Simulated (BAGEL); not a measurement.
# PBE0/cc-pVDZ (density fitting with qzvpp-jkfit) run of BSiN2H5 (SMILES N[SiH]1BN1)

What is the energy change on altering one bond length of BSiN2H5 at PBE0/cc-pVDZ (density fitting with qzvpp-jkfit)? 

The results are computed with BAGEL 1.2.2.

18 further runs of the same task are left out: 2 that didn't finish, 16 set aside as unsound or not needed.

### Step 1. The system as given

BSiN2H5 has 9 atoms, charge 0, and is taken as a singlet. SMILES: `N[SiH]1BN1`. The coordinates come from a PBE0-D4/def2-TZVP relaxation. This is one conformer, not always the lowest.

Bond lengths: N1–Si2 1.702 Å, Si2–B3 1.914 Å, Si2–N4 1.755 Å, B3–N4 1.389 Å, N1–H5 1.006 Å, N1–H6 1.005 Å, Si2–H7 1.482 Å, B3–H8 1.190 Å, N4–H9 1.011 Å. Some angles: N1–Si2–B3 127.2°, N1–Si2–N4 121.8°, B3–Si2–N4 44.2°, Si2–B3–N4 61.8°, Si2–N4–B3 74.0°, N1–Si2–H7 105.5°, B3–Si2–H7 127.1°, N4–Si2–H7 113.4°, Si2–N1–H5 122.6°, Si2–N1–H6 123.2°.

### Step 2. A single-point energy at PBE0/cc-pVDZ (density fitting with qzvpp-jkfit)

Contents of calc.json:

```json
{ "bagel": [

{
  "title": "molecule",
  "basis": "cc-pvdz.json",
  "df_basis": "qzvpp-jkfit",
  "angstrom": true,
  "geometry": [
    { "atom": "N", "xyz": [   -0.637800,    1.588100,    0.218200 ] },
    { "atom": "Si", "xyz": [    0.258900,    0.175500,    0.530500 ] },
    { "atom": "B", "xyz": [   -0.233900,   -1.625800,    0.110200 ] },
    { "atom": "N", "xyz": [    0.650500,   -0.971600,   -0.738400 ] },
    { "atom": "H", "xyz": [   -0.221300,    2.503300,    0.212900 ] },
    { "atom": "H", "xyz": [   -1.561800,    1.577300,   -0.177300 ] },
    { "atom": "H", "xyz": [    1.441200,    0.620900,    1.305200 ] },
    { "atom": "H", "xyz": [   -0.741300,   -2.702400,    0.114400 ] },
    { "atom": "H", "xyz": [    1.134000,   -1.211600,   -1.592900 ] }
  ]
},
{ "title": "ks", "xc_func": "pbe0" },
{ "title": "print", "file": "orbitals.molden", "orbitals": true }

]}
```

The basis set cc-pVDZ is read from a file made from the Basis Set Exchange's data (not shown).

Launch:

```sh
$ BAGEL_NUM_THREADS=1 BAGEL calc.json > calc.out
```

What it wrote:

```text
* using 1 threads per process

  ===============================================================
  ===============================================================

  *** Geometry ***

  { "atom" : "N", "xyz" : [     -1.205267,      3.001074,      0.412338 ] },
  { "atom" : "Si", "xyz" : [      0.489250,      0.331647,      1.002500 ] },
  { "atom" : "B", "xyz" : [     -0.442007,     -3.072317,      0.208248 ] },
  { "atom" : "N", "xyz" : [      1.229267,     -1.836058,     -1.395374 ] },
  { "atom" : "H", "xyz" : [     -0.418196,      4.730551,      0.402323 ] },
  { "atom" : "H", "xyz" : [     -2.951374,      2.980665,     -0.335048 ] },
  { "atom" : "H", "xyz" : [      2.723473,      1.173331,      2.466471 ] },
  { "atom" : "H", "xyz" : [     -1.400854,     -5.106796,      0.216185 ] },
  { "atom" : "H", "xyz" : [      2.142949,     -2.289592,     -3.010145 ] },

  Number of auxiliary basis functions:      447

  Since a DF basis is specified, we compute 2- and 3-index integrals:
    o Being stored without compression. Storage requirement is 0.026 GB

  Number of basis functions:       85
  Number of electrons      :       38

    * METHOD: MOLECULE                             0.21

  *** Kohn-Sham DFT ***

    * Removing 16504 points whose weight is below 1.00e-10
    * Grid points: 117650

  === Nuclear Repulsion ===
   149.9626743324

       - DIIS with orbital gradients will be used.

  === KS iteration (pbe0 / cc-pvdz.json) ===
      0       -402.90790866          0.09618117           0.39
      1       -399.23407991          0.14920529           0.36
      2       -408.93487220          0.10881558           0.36
      3       -422.89321161          0.07601013           0.36
      4       -426.01626741          0.03490287           0.35
      5       -426.40213078          0.01833625           0.35
      6       -426.49434645          0.01440364           0.34
      7       -426.58169284          0.00429542           0.35
      8       -426.59137327          0.00100111           0.36
      9       -426.59184724          0.00044070           0.36
     10       -426.59194401          0.00015093           0.35
     11       -426.59195418          0.00003697           0.35
     12       -426.59195490          0.00001674           0.34
     13       -426.59195492          0.00001605           0.35
     14       -426.59195505          0.00000147           0.35
     15       -426.59195505          0.00000030           0.35
     16       -426.59195505          0.00000012           0.34
     17       -426.59195505          0.00000005           0.35
     18       -426.59195505          0.00000002           0.35
     19       -426.59195505          0.00000001           0.34
    * SCF iteration converged.

    * Permanent dipole moment:
           (   -0.059572,    -0.599949,     0.622687) a.u.

    * METHOD: KS                                   7.81

    * METHOD: PRINT                                0.02

  ===============================================================
```

It took 8.4 s on 1 thread of Arm Neoverse V1, shared host; peak memory 0.46 GiB.

### Step 3. The distorted shape, same level

Contents of dft.json:

```json
{ "bagel" : [

{
  "title" : "molecule",
  "basis" : "cc-pvdz.json",
  "df_basis" : "qzvpp-jkfit",
  "angstrom" : true,
  "geometry" : [
    { "atom" : "N", "xyz" : [      -1.086148,       2.294396,       0.062051 ] },
    { "atom" : "Si", "xyz" : [       0.258900,       0.175500,       0.530500 ] },
    { "atom" : "B", "xyz" : [      -0.233900,      -1.625800,       0.110200 ] },
    { "atom" : "N", "xyz" : [       0.650500,      -0.971600,      -0.738400 ] },
    { "atom" : "H", "xyz" : [      -0.669648,       3.209596,       0.056751 ] },
    { "atom" : "H", "xyz" : [      -2.010148,       2.283596,      -0.333449 ] },
    { "atom" : "H", "xyz" : [       1.441200,       0.620900,       1.305200 ] },
    { "atom" : "H", "xyz" : [      -0.741300,      -2.702400,       0.114400 ] },
    { "atom" : "H", "xyz" : [       1.134000,      -1.211600,      -1.592900 ] }
  ]
},

{
  "title" : "ks",
  "xc_func" : "pbe0"
},

{
  "title" : "print",
  "file" : "orbitals.molden",
  "orbitals" : true
}

]}
```

The basis set cc-pVDZ is read from a file made from the Basis Set Exchange's data (not shown).

Launch:

```sh
$ BAGEL_NUM_THREADS=1 BAGEL dft.json > dft.out
```

What it wrote:

```text
* using 1 threads per process

  ===============================================================
  ===============================================================

  *** Geometry ***

  { "atom" : "N", "xyz" : [     -2.052522,      4.335780,      0.117259 ] },
  { "atom" : "Si", "xyz" : [      0.489250,      0.331647,      1.002500 ] },
  { "atom" : "B", "xyz" : [     -0.442007,     -3.072317,      0.208248 ] },
  { "atom" : "N", "xyz" : [      1.229267,     -1.836058,     -1.395374 ] },
  { "atom" : "H", "xyz" : [     -1.265451,      6.065257,      0.107244 ] },
  { "atom" : "H", "xyz" : [     -3.798629,      4.315371,     -0.630127 ] },
  { "atom" : "H", "xyz" : [      2.723473,      1.173331,      2.466471 ] },
  { "atom" : "H", "xyz" : [     -1.400854,     -5.106796,      0.216185 ] },
  { "atom" : "H", "xyz" : [      2.142949,     -2.289592,     -3.010145 ] },

  Number of auxiliary basis functions:      447

  Since a DF basis is specified, we compute 2- and 3-index integrals:
    o Being stored without compression. Storage requirement is 0.026 GB

  Number of basis functions:       85
  Number of electrons      :       38

    * METHOD: MOLECULE                             0.21

  *** Kohn-Sham DFT ***

    * Removing 15304 points whose weight is below 1.00e-10
    * Grid points: 118850

  === Nuclear Repulsion ===
   134.0614295130

       - DIIS with orbital gradients will be used.

  === KS iteration (pbe0 / cc-pvdz.json) ===
      0       -401.90190252          0.09056969           0.35
      1       -390.52435856          0.10102326           0.34
      2       -373.14128813          0.19848620           0.34
      3       -397.81128678          0.11493898           0.34
      4       -416.42511388          0.07510750           0.35
      5       -425.04296759          0.04377076           0.34
      6       -422.81417120          0.05971729           0.34
      7       -426.15951085          0.02383163           0.34
      8       -426.45547320          0.00477213           0.34
      9       -426.46949007          0.00231529           0.34
     10       -426.47283356          0.00086391           0.34
     11       -426.47304114          0.00057824           0.33
     12       -426.47321542          0.00018688           0.34
     13       -426.47323472          0.00002688           0.34
     14       -426.47323502          0.00001449           0.34
     15       -426.47323514          0.00000210           0.34
     16       -426.47323515          0.00000105           0.34
     17       -426.47323515          0.00000062           0.34
     18       -426.47323515          0.00000022           0.34
     19       -426.47323515          0.00000015           0.34
     20       -426.47323515          0.00000004           0.35
     21       -426.47323515          0.00000001           0.35
     22       -426.47323515          0.00000000           0.34
    * SCF iteration converged.

    * Permanent dipole moment:
           (   -0.710487,     0.663115,     0.488513) a.u.

    * METHOD: KS                                   8.55

    * METHOD: PRINT                                0.02

  ===============================================================
```

It took 9 s on 1 thread of Arm Neoverse V1, shared host; peak memory 0.46 GiB.

### Step 4. Outcome

Level: PBE0/cc-pVDZ (density fitting with qzvpp-jkfit).

| quantity | value |
| --- | --- |
| first shape: total energy | -426.59196 Eh |
| first shape: dipole moment | 2.20 D |
| first shape: HOMO energy | -6.41 eV |
| first shape: LUMO energy | 0.18 eV |
| first shape: HOMO–LUMO gap | 6.59 eV |
| distorted shape: total energy | -426.47324 Eh |
| distorted shape: dipole moment | 2.76 D |
| distorted shape: HOMO energy | -5.11 eV |
| distorted shape: LUMO energy | -1.51 eV |
| distorted shape: HOMO–LUMO gap | 3.60 eV |
| energy change with the N1–Si2 bond stretched from 1.702 to 2.553 Å | 3.231 eV |

In words: With the N1–Si2 bond stretched from 1.702 to 2.553 Å the energy rises by 3.23 eV (312 kJ/mol). The first shape isn't relaxed at this level, so the change isn't measured from a minimum.
